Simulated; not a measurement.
# B4Au: what a guessed cell relaxes into

Where does this trial cell of B4Au go when cell and atoms are let free, and does the end survive a random kick?

Method: DFT PBE, scalar-relativistic, plane waves, PAW.

## 1. Starting point

The structure is cubic, space group Pm-3m (No. 221). Conventional cell: a = 3.652 Å, b = 3.652 Å, c = 3.652 Å, α = 90.00°, β = 90.00°, γ = 90.00°. B (site symmetry 4/mmm) has 10 B at 1.83 to 2.58 Å and 4 Au at 2.58 Å as nearest neighbours. B (site symmetry m-3m) is surrounded by 6 B at 1.83 Å. Au (site symmetry m-3m) has 12 B at 2.58 Å as nearest neighbours.

As a file:

```xyz
5
Lattice="3.6522 0.0000 0.0000 0.0000 3.6522 0.0000 0.0000 0.0000 3.6522" Properties=species:S:1:pos:R:3 pbc="T T T"
B     1.8261    0.0000    0.0000
B     0.0000    1.8261    0.0000
B     0.0000    0.0000    1.8261
B     0.0000    0.0000    0.0000
Au    1.8261    1.8261    1.8261
```

Recipe of the guess: random cell by space group and Wyckoff sites (Pm-3m, No. 221). Lengths come from tabulated atomic sizes and are only a guess.

## 2. The guess as it stands, on a coarse mesh

input.yaml

```yaml
crystal:
  lattice:
    - [3.65220326, 0.0, 0.0]
    - [0.0, 3.65220326, 0.0]
    - [0.0, 0.0, 3.65220326]
  atoms:
    - { symbol: B, position: [0.5, 0.0, 0.0] }
    - { symbol: B, position: [0.0, 0.5, 0.0] }
    - { symbol: B, position: [0.0, 0.0, 0.5] }
    - { symbol: B, position: [0.0, 0.0, 0.0] }
    - { symbol: Au, position: [0.5, 0.5, 0.5] }
basis:
  ecutwfc: 420
kpoints:
  mp_grid: { grid: [6, 6, 6] }
hamiltonian:
  xc: pbe
scf:
  occupations: { method: gaussian, width: 0.1 }
  lower_state_search: "off"
output:
  forces: true
  stress: true
  eigenvalues: true
```

Run with:

```console
$ dft run input.yaml --threads 1 --pin off --max-ram 2048MiB --backend cpu --events-out ev --progress --plain --runs-dir out
```

What it wrote, cut to the lines that bear on the results:

```text
Warning: RAYON_NUM_THREADS=1 ignored (pool sized by the plan → 1); use --threads N
[...]
Pseudopotentials: kind: paw
Pseudopotential: B, paw, valence charge 3, recommended cutoff 420 eV (normal), B.paw
Pseudopotential: Au, paw, valence charge 19, recommended cutoff 420 eV (normal), Au.paw
Functional definition: PBE
[...]
Crystal: 5 atoms, lattice volume = 48.715 Å³
Basis set: ecut = 420 eV, 949 PW (Γ), exchange–correlation on 50×50×50 points (8 copies of the dense FFT grid, shifted against one another)
Bands: 21, of which v1, the nominal top of the filled ones, is band 16 counted from 1 (15 counted from 0)
Symmetry: 48 space group operations
Space group: Pm-3m (ITA 221), of the structure as read, at distance tolerance 3.7e-5 Å
[...]
--- Forces (eV/Å), atoms counted from 1 ---
  atom   1  B     -0.00000000    -0.00000000     0.00000000
  atom   2  B     -0.00000000    -0.00000000    -0.00000000
  atom   3  B     -0.00000000    -0.00000000    -0.00000000
  atom   4  B     -0.00000000     0.00000000    -0.00000000
  atom   5  Au     0.00000000     0.00000000    -0.00000000
[...]
--- Stress (GPa, compression-positive) ---
        2.068737       0.000000       0.000000
        0.000000       2.068737      -0.000000
        0.000000       0.000000       2.068737
  P = ⅓ Tr σ = 2.0687 GPa (20.687 kbar)
--- Band table (eV; the first three rows and the last of 20) ---
  k-point 0: bands = ["-92.7158", "-44.1482", "-44.1482", "-44.1482", "-0.7651", "6.8736", "6.8736", "7.3836", "7.3836", "7.3836", "8.8674", "8.8674", "8.8674", "11.5699", "13.0859", "13.0859", "16.1560", "16.1560", "16.1560", "16.4429", "16.4429"]
[...]
```

Run time: 1.3 s. Hardware: 1 thread of Arm Neoverse V2, shared host; peak memory 0.29 GiB.

The probe gives pressure 2.1 GPa, largest force 0.00 eV/Å, gap on this mesh none (metal). A guess like this is first relaxed loosely on the coarse mesh.

## 3. Rough relaxation on the coarse mesh

Edit input.yaml of step 2 so:

```diff
@@ -24 +24,6 @@
   eigenvalues: true
+relax:
+  adjacent_minimum: "off"
+  f_tol: 0.04
+  max_steps: 70
+  cell: { stress_tol: 0.4 }
```

Run with:

```console
$ dft run input.yaml --threads 1 --pin off --max-ram 2048MiB --backend cpu --events-out ev --progress --plain --runs-dir out
```

What it wrote:

```text
Warning: RAYON_NUM_THREADS=1 ignored (pool sized by the plan → 1); use --threads N
Engine: dft, aarch64-unknown-linux-gnu
[... 4 set-up lines as earlier in the session ...]
  parameter kappa = 0.804
  parameter beta = 0.06672455060314922
  exchange = pbe_x(kappa = kappa, mu = beta*pi^2/3)
  correlation = pbe_c(beta = beta)
Crystal: 5 atoms, lattice volume = 48.715 Å³
Basis set: ecut = 420 eV, 949 PW (Γ), exchange–correlation on 50×50×50 points (8 copies of the dense FFT grid, shifted against one another)
Bands: 21, of which v1, the nominal top of the filled ones, is band 16 counted from 1 (15 counted from 0)
[... 2 set-up lines as earlier in the session ...]
k-points: 20 of 216
Non-local potential: B, projectors of the file, l = 0: 2, l = 1: 2, l = 2: 1
Non-local potential: Au, projectors of the file, l = 0: 3, l = 1: 2, l = 2: 2, l = 3: 1
PAW form: soft (Blöchl's): semilocal exchange-correlation on the pseudo side does not see the compensation charge
PAW one-centre angular grid: B, 110 points (default); XC on 64 Gauss nodes
PAW one-centre angular grid: Au, 590 points (default); XC on 64 Gauss nodes
Initial density: superposition of atomic densities (neutral atoms: chi_scale 0, normalization atom), corrected by the library's trained network
Initial wavefunctions: pseudopotential atomic-orbital guess
Functional: x = pbe(κ = 0.804, μ = 0.2195149727645171), c = pbe(β = 0.06672455060314922)
SCF iter   1: F=—  HF=-13765.331296 eV  |F-HF|=—  |Δ(HF+E_count)|=         —  Δρ=6.30e-3  dr2=2.74e-2  ethr=1.77e-3  ⟨swp⟩=5.3  Hψ=1736  notcnv=0
preconditioner: auto → Kerker (q_TF=auto, 2.530 Å⁻¹)  [metal: Δε(μ)=0.092 eV  Ē_g=8.415 eV  σ=0.100 eV  W_gap=0.48  n_scr=18 (ndim 8)  ℏωp=25.5 eV  f_vac=0.000  D(μ)=2.45/eV (n_scr^D=26)]
SCF iter   2: F=—  HF=-13765.327135 eV  |F-HF|=—  |Δ(HF+E_count)|=   4.16e-3  Δρ=2.66e-3  dr2=3.25e-3  ethr=8.85e-5  ⟨swp⟩=1.4  Hψ=624  notcnv=0
SCF iter   3: F=—  HF=-13765.326831 eV  |F-HF|=—  |Δ(HF+E_count)|=   3.05e-4  Δρ=1.10e-3  dr2=5.02e-4  ethr=1.05e-5  ⟨swp⟩=1.9  Hψ=500  notcnv=0
SCF iter   4: F=—  HF=-13765.326765 eV  |F-HF|=—  |Δ(HF+E_count)|=   6.52e-5  Δρ=1.14e-4  dr2=2.70e-6  ethr=1.62e-6  ⟨swp⟩=2.6  Hψ=691  notcnv=0
SCF iter   5: F=—  HF=-13765.326773 eV  |F-HF|=—  |Δ(HF+E_count)|=   7.87e-6  Δρ=1.90e-5  dr2=2.10e-7  ethr=8.71e-9  ⟨swp⟩=2.1  Hψ=708  notcnv=0
SCF iter   6: F=-13765.326773 eV  HF=-13765.326773 eV  |F-HF|=5.64e-10  |Δ(HF+E_count)|=   2.46e-9  Δρ=2.61e-6  dr2=1.94e-9  ethr=3.23e-10  ⟨swp⟩=7.0  Hψ=1790  notcnv=0
SCF 1 converged in 6 iterations: F = -13765.326773 eV  dr2 = 1.94e-9
relax step   1: F+E_penalty+E_count = -13765.32677326 eV  Δ(F+E_penalty+E_count) = +0.000e0 eV  max|allowed force component| = 5.718e-28 eV/Å  Δτ_max = 0.0000 Å  P = +2.069 GPa  Ω = 48.715 Å³  (6 SCF iters, dr2 threshold 1.00e-7 eV, accepted)
Crystal: 5 atoms, lattice volume = 49.255 Å³
Initial density: handed on by an earlier stage of this run
Initial wavefunctions: those handed on with the density
iter 1 solved again at ethr=2.50e-5 eV; its pass at ethr=3.10e-3 eV (dr2=7.75e-3 eV) is discarded
SCF iter   1: F=—  HF=-13765.332407 eV  |F-HF|=—  |Δ(HF+E_count)|=         —  Δρ=2.59e-3  dr2=8.41e-3  ethr=2.50e-5  ⟨swp⟩=1.0  Hψ=1868  notcnv=0
preconditioner: auto → Kerker (q_TF=auto, 2.526 Å⁻¹)  [metal: Δε(μ)=0.070 eV  Ē_g=8.412 eV  σ=0.100 eV  W_gap=0.37  n_scr=18 (ndim 8)  ℏωp=25.4 eV  f_vac=0.000  D(μ)=2.87/eV (n_scr^D=26)]
SCF iter   2: F=—  HF=-13765.330676 eV  |F-HF|=—  |Δ(HF+E_count)|=   1.73e-3  Δρ=1.02e-3  dr2=1.28e-3  ethr=2.50e-5  ⟨swp⟩=2.0  Hψ=517  notcnv=0
SCF iter   3: F=—  HF=-13765.330327 eV  |F-HF|=—  |Δ(HF+E_count)|=   3.49e-4  Δρ=3.78e-4  dr2=1.30e-4  ethr=4.13e-6  ⟨swp⟩=2.5  Hψ=588  notcnv=0
SCF iter   4: F=—  HF=-13765.330308 eV  |F-HF|=—  |Δ(HF+E_count)|=   1.89e-5  Δρ=8.21e-5  dr2=2.79e-6  ethr=4.21e-7  ⟨swp⟩=2.2  Hψ=644  notcnv=0
SCF iter   5: F=-13765.330308 eV  HF=-13765.330308 eV  |F-HF|=1.99e-8  |Δ(HF+E_count)|=   3.79e-7  Δρ=1.61e-5  dr2=1.11e-7  ethr=1.61e-9  ⟨swp⟩=5.7  Hψ=1865  notcnv=0
SCF 2 converged in 5 iterations: F = -13765.330308 eV  dr2 = 1.11e-7
relax step   2: F+E_penalty+E_count = -13765.33030772 eV  Δ(F+E_penalty+E_count) = -3.534e-3 eV  max|allowed force component| = 1.814e-29 eV/Å  Δτ_max = 0.0000 Å  P = +0.375 GPa  Ω = 49.255 Å³  energy of the carried Pulay correction = -5.532e-4 eV  (5 SCF iters, dr2 threshold 5.00e-7 eV, accepted)
Initial wavefunctions: pseudopotential atomic-orbital guess (no wavefunctions were taken with the density)
iter 1 solved again at ethr=2.21e-8 eV; its pass at ethr=3.10e-3 eV (dr2=6.85e-6 eV) is discarded
SCF iter   1: F=—  HF=-13765.330861 eV  |F-HF|=—  |Δ(HF+E_count)|=         —  Δρ=2.78e-4  dr2=9.02e-7  ethr=2.21e-8  ⟨swp⟩=3.4  Hψ=2961  notcnv=0
preconditioner: auto → Kerker (q_TF=auto, 2.526 Å⁻¹)  [metal: Δε(μ)=0.070 eV  Ē_g=8.389 eV  σ=0.100 eV  W_gap=0.37  n_scr=18 (ndim 8)  ℏωp=25.4 eV  f_vac=0.000  D(μ)=2.74/eV (n_scr^D=26)]
SCF iter   2: F=—  HF=-13765.330950 eV  |F-HF|=—  |Δ(HF+E_count)|=   8.82e-5  Δρ=1.41e-4  dr2=2.53e-7  ethr=2.91e-9  ⟨swp⟩=1.0  Hψ=420  notcnv=0
SCF iter   3: F=—  HF=-13765.330976 eV  |F-HF|=—  |Δ(HF+E_count)|=   2.67e-5  Δρ=2.97e-6  dr2=3.32e-9  ethr=8.16e-10  ⟨swp⟩=1.0  Hψ=420  notcnv=0
SCF iter   4: F=-13765.330976 eV  HF=-13765.330976 eV  |F-HF|=2.44e-10  |Δ(HF+E_count)|=   3.45e-9  Δρ=9.90e-7  dr2=5.13e-10  ethr=1.03e-11  ⟨swp⟩=4.5  Hψ=1467  notcnv=0
SCF 3 converged in 4 iterations: F = -13765.330976 eV  dr2 = 5.13e-10
relax step   3: F+E_penalty+E_count = -13765.33097634 eV  Δ(F+E_penalty+E_count) = -6.686e-4 eV  max|allowed force component| = 2.364e-29 eV/Å  Δτ_max = 0.0000 Å  P = +0.388 GPa  Ω = 49.255 Å³  stress off target by 3.88e-1 GPa  SCF on the basis re-selected at this cell (its energy is not comparable with the rows above)  (4 SCF iters)
basis re-selected at this cell: Δ(F+E_penalty+E_count) = -6.686e-4 eV, ΔP = +0.012 GPa vs the last step (what re-selecting the basis moved, of the pressure what is left beyond the Pulay correction that the steps carried, after the strain that the cell walked since its last selection, with what the two solves' SCF thresholds leave and, on support functions, any second-order correction that the steps lacked; it is no measure of the basis error at this ecutwfc). This SCF's stress stands 3.88e-1 GPa from its target on what of the cell is left free (relax.cell.stress_tol is 4.00e-1 GPa) and its largest allowed force component is 2.36e-29 eV/Å (relax.f_tol is 4.00e-2 eV/Å): within both
SCF converged after 4 iterations
Free energy (F): -13765.330976 eV
Harris-Foulkes:  -13765.330976 eV  (|F-HF|=2.44e-10)
Internal energy: -13765.317279 eV  (E = F + TS)
E sigma→0 (E₀):  -13765.324128 eV
Entropy (-TS):   -0.013697 eV (-2.739 meV/atom)
Fermi energy:    13.399942 eV
--- Per-component energies (eV) ---
  E_band       = -272.027380
  E_kinetic    = 777.542537
  E_local      = -2501.334229  (includes V_loc(G=0)·N_el)
  E_nonlocal   = 125.800546
  E_hartree    = 1059.213531
  E_xc         = -351.660124
  E_vxc        = -421.558875  (∫ρ·V_xc dr)
  E_paw        = -10019.648054  (= ΣΔE_a)
  E_vpaw       = -370.905067  (= ΣTr[D̂ρ^β])
  E_aug_tail   = 0.001491  (compensation charges beyond the density's cutoff)
  E_ewald      = -2855.232978
  E_smearing   = -0.013697  (= −TS)
  E_closure    = -0.000000  (closes the sum)
  Σ components = -13765.330976   (vs F -13765.330976, Δ=0.00e0)
--- Forces (eV/Å), atoms counted from 1 ---
  atom   1  B      0.00000000    -0.00000000     0.00000000
  atom   2  B     -0.00000000    -0.00000000     0.00000000
  atom   3  B      0.00000000     0.00000000     0.00000000
  atom   4  B     -0.00000000    -0.00000000     0.00000000
  atom   5  Au    -0.00000000    -0.00000000     0.00000000
  max |Σ_I F_I| component: 2.90e-29 eV/Å
--- Stress (GPa, compression-positive) ---
        0.387667      -0.000000      -0.000000
       -0.000000       0.387667       0.000000
       -0.000000       0.000000       0.387667
  P = ⅓ Tr σ = 0.3877 GPa (3.877 kbar)
--- Band table (eV; the first three rows and the last of 20) ---
  k-point 0: bands = ["-92.8719", "-44.3035", "-44.3035", "-44.3035", "-0.8581", "6.7453", "6.7453", "7.2541", "7.2541", "7.2541", "8.7152", "8.7152", "8.7152", "11.3646", "12.8404", "12.8404", "15.9585", "15.9585", "15.9585", "16.2270", "16.2270"]
  k-point 1: bands = ["-92.8719", "-44.3048", "-44.3034", "-44.3034", "-0.5998", "5.3644", "6.8614", "7.0463", "7.0463", "7.8834", "8.7315", "9.0538", "9.0538", "11.9676", "12.3451", "13.4944", "15.3356", "15.3356", "15.9004", "16.2590", "16.4803"]
  k-point 2: bands = ["-92.8719", "-44.3075", "-44.3032", "-44.3032", "0.1269", "3.5184", "6.7311", "6.7311", "7.1317", "8.6566", "8.7644", "9.8006", "9.8006", "11.4964", "12.2628", "13.8400", "13.8400", "13.9192", "16.6789", "17.0190", "17.4447"]
  k-point 19: bands = ["-92.8717", "-44.3080", "-44.3080", "-44.3080", "3.1461", "4.3691", "4.3691", "4.3691", "8.6248", "8.6248", "8.6248", "9.2415", "9.2415", "10.6615", "10.6615", "10.6615", "12.1469", "18.0896", "18.0896", "19.4871", "19.4871"]
--- Relaxed structure (2 steps of the walk, 2 accepted, 1 SCFs on fresh bases) ---
  F+E_penalty+E_count = -13765.33097634 eV   max|allowed force component| = 2.364e-29 eV/Å   (the final SCF, on the basis selected at the relaxed cell)
  cell:  # Å, volume = 49.2553 Å³
    - [3.6656505539774815, -2.5679065925163143e-34, 6.419766481290786e-35]
    - [0.0, 3.6656505539774815, 6.419766481290786e-35]
    - [3.209883240645393e-34, 6.419766481290786e-35, 3.6656505539774815]
  atoms:
    - { symbol: B, position: [0.5, 3.3397802493754125e-35, 4.394447696546596e-36] }
    - { symbol: B, position: [-1.4941122168258428e-35, 0.5, 2.1972238482732975e-36] }
    - { symbol: B, position: [-4.1307808347537997e-35, -3.9550029268919356e-36, 0.5] }
    - { symbol: B, position: [6.415893636958029e-35, 9.228340162747853e-36, 1.0986119241366487e-35] }
    - { symbol: Au, position: [0.5, 0.5, 0.5] }
```

Wall time 4 s (1 thread of Arm Neoverse V2, shared host); peak memory 0.3 GiB.

The steps of the relaxation:

```csv
step,energy from step 1 (eV/cell),largest force component (eV/Å),pressure (GPa),volume (Å³)
1,0.0000,0.0000,2.07,48.72
2,-0.0035,0.0000,0.38,49.26
3,-0.0042,0.0000,0.39,49.26
```

Step 1 is the start. Step 3 repeats the geometry before it on a plane-wave basis chosen anew for that cell, so its energy need not be comparable with the rows above.

|  | before | after | change |
| --- | --- | --- | --- |
| a (Å) | 3.652 | 3.666 | +0.4 % |
| b (Å) | 3.652 | 3.666 | +0.4 % |
| c (Å) | 3.652 | 3.666 | +0.4 % |
| volume (Å³/atom) | 9.74 | 9.85 | +1.1 % |
| shortest distance (Å) | 1.826 | 1.833 | +0.4 % |
| space group (0.01 Å) | Pm-3m | Pm-3m | same |

The run keeps the 48 symmetry operations of the start, so it could not have lowered the symmetry.

## 4. Final relaxation

The end of the coarse run is made exact in the group found at a tolerance of 0.06 Å and reduced to its primitive cell.

input.yaml

```yaml
crystal:
  lattice:
    - [3.665650554, 0.0, 0.0]
    - [0.0, 3.665650554, 0.0]
    - [0.0, 0.0, 3.665650554]
  atoms:
    - { symbol: B, position: [0.5, 0.0, 0.0] }
    - { symbol: B, position: [0.0, 0.5, 0.0] }
    - { symbol: B, position: [0.0, 0.0, 0.5] }
    - { symbol: B, position: [0.0, 0.0, 0.0] }
    - { symbol: Au, position: [0.5, 0.5, 0.5] }
basis:
  ecutwfc: 420
kpoints:
  mp_grid: { grid: [10, 10, 10] }
hamiltonian:
  xc: pbe
scf:
  occupations: { method: gaussian, width: 0.1 }
output:
  forces: true
  stress: true
  eigenvalues: true
relax:
  adjacent_minimum: "off"
  f_tol: 0.01
  max_steps: 80
  cell: { stress_tol: 0.05 }
```

Run with:

```console
$ dft run input.yaml --threads 1 --pin off --max-ram 2048MiB --backend cpu --events-out ev --progress --plain --runs-dir out
```

What it wrote, cut to the lines that bear on the results:

```text
Warning: RAYON_NUM_THREADS=1 ignored (pool sized by the plan → 1); use --threads N
[...]
[... 4 set-up lines as earlier in the session ...]
[...]
Crystal: 5 atoms, lattice volume = 49.255 Å³
[...]
  cell:  # Å, volume = 49.2553 Å³
    - [3.665650554, 0.0, 0.0]
    - [0.0, 3.665650554, 0.0]
    - [0.0, 0.0, 3.665650554]
  atoms:
    - { symbol: B, position: [0.49999999999999994, 0.0, 0.0] }
    - { symbol: B, position: [0.0, 0.49999999999999994, 0.0] }
    - { symbol: B, position: [0.0, 0.0, 0.49999999999999994] }
    - { symbol: B, position: [0.0, 0.0, 0.0] }
    - { symbol: Au, position: [0.49999999999999994, 0.49999999999999994, 0.49999999999999994] }
```

Wall time 6.6 s (1 thread of Arm Neoverse V2, shared host); peak memory 0.34 GiB.

Relaxation path:

```csv
step,E - E(step 1) (eV/cell),largest force component (eV/Å),pressure (GPa),volume (Å³)
1,0.0000,0.0000,-0.04,49.26
2,0.0000,0.0000,-0.04,49.26
```

Step 1 is the start. Step 2 repeats the geometry before it on a plane-wave basis chosen anew for that cell, so its energy need not be comparable with the rows above.

|  | before | after | change |
| --- | --- | --- | --- |
| a (Å) | 3.666 | 3.666 | 0.0 % |
| b (Å) | 3.666 | 3.666 | 0.0 % |
| c (Å) | 3.666 | 3.666 | 0.0 % |
| volume (Å³/atom) | 9.85 | 9.85 | 0.0 % |
| shortest distance (Å) | 1.833 | 1.833 | 0.0 % |
| space group (0.01 Å) | Pm-3m | Pm-3m | same |

Forces and stress were held to the start's 48 operations: a distortion of lower symmetry was not tested.

## 5. Kick test: the unmoved cell on a coarse mesh

input.yaml

```yaml
crystal:
  lattice:
    - [-3.665650554, 0.0, 0.0]
    - [0.0, 0.0, -3.665650554]
    - [0.0, -7.331301108, 0.0]
  atoms:
    - { symbol: B, position: [0.5, 0.0, 0.0] }
    - { symbol: B, position: [0.5, 0.0, 0.5] }
    - { symbol: B, position: [0.0, 0.0, 0.75] }
    - { symbol: B, position: [0.0, 0.0, 0.25] }
    - { symbol: B, position: [0.0, 0.5, 0.0] }
    - { symbol: B, position: [0.0, 0.5, 0.5] }
    - { symbol: B, position: [0.0, 0.0, 0.0] }
    - { symbol: B, position: [0.0, 0.0, 0.5] }
    - { symbol: Au, position: [0.5, 0.5, 0.75] }
    - { symbol: Au, position: [0.5, 0.5, 0.25] }
basis:
  ecutwfc: 420
kpoints:
  mp_grid: { grid: [6, 6, 4] }
hamiltonian:
  xc: pbe
scf:
  occupations: { method: gaussian, width: 0.2 }
  lower_state_search: "off"
output:
  forces: true
  stress: true
  eigenvalues: true
```

Run with:

```console
$ dft run input.yaml --threads 1 --pin off --max-ram 2048MiB --backend cpu --events-out ev --progress --plain --runs-dir out
```

What it wrote, cut to the lines that bear on the results:

```text
[...]
SCF converged after 6 iterations
Free energy (F): -27530.764059 eV
[...]
E sigma→0 (E₀):  -27530.712896 eV
Entropy (-TS):   -0.102326 eV (-10.233 meV/atom)
Fermi energy:    13.369423 eV
[...]
--- Forces (eV/Å), atoms counted from 1 ---
  atom   1  B     -0.00000000     0.00000000    -0.00000000
  atom   2  B      0.00000000     0.00000000     0.00000000
  atom   3  B      0.00000000     0.00000000     0.00000000
[...]
  atom   5  B      0.00000000     0.00000000     0.00000000
  atom   6  B      0.00000000     0.00000000     0.00000000
  atom   7  B      0.00000000     0.00000000     0.00000000
  atom   8  B     -0.00000000     0.00000000     0.00000000
[...]
--- Stress (GPa, compression-positive) ---
       -0.743518       0.000000       0.000000
        0.000000       2.420396       0.000000
        0.000000       0.000000      -0.743518
  P = ⅓ Tr σ = 0.3111 GPa (3.111 kbar)
--- Band table (eV; the first three rows and the last of 30) ---
[...]
```

It took 5.7 s on 1 thread of Arm Neoverse V2, shared host; peak memory 0.38 GiB.

The cell holds 10 atoms, 2 times the relaxed one.

(Continued in part 2 of 4.)
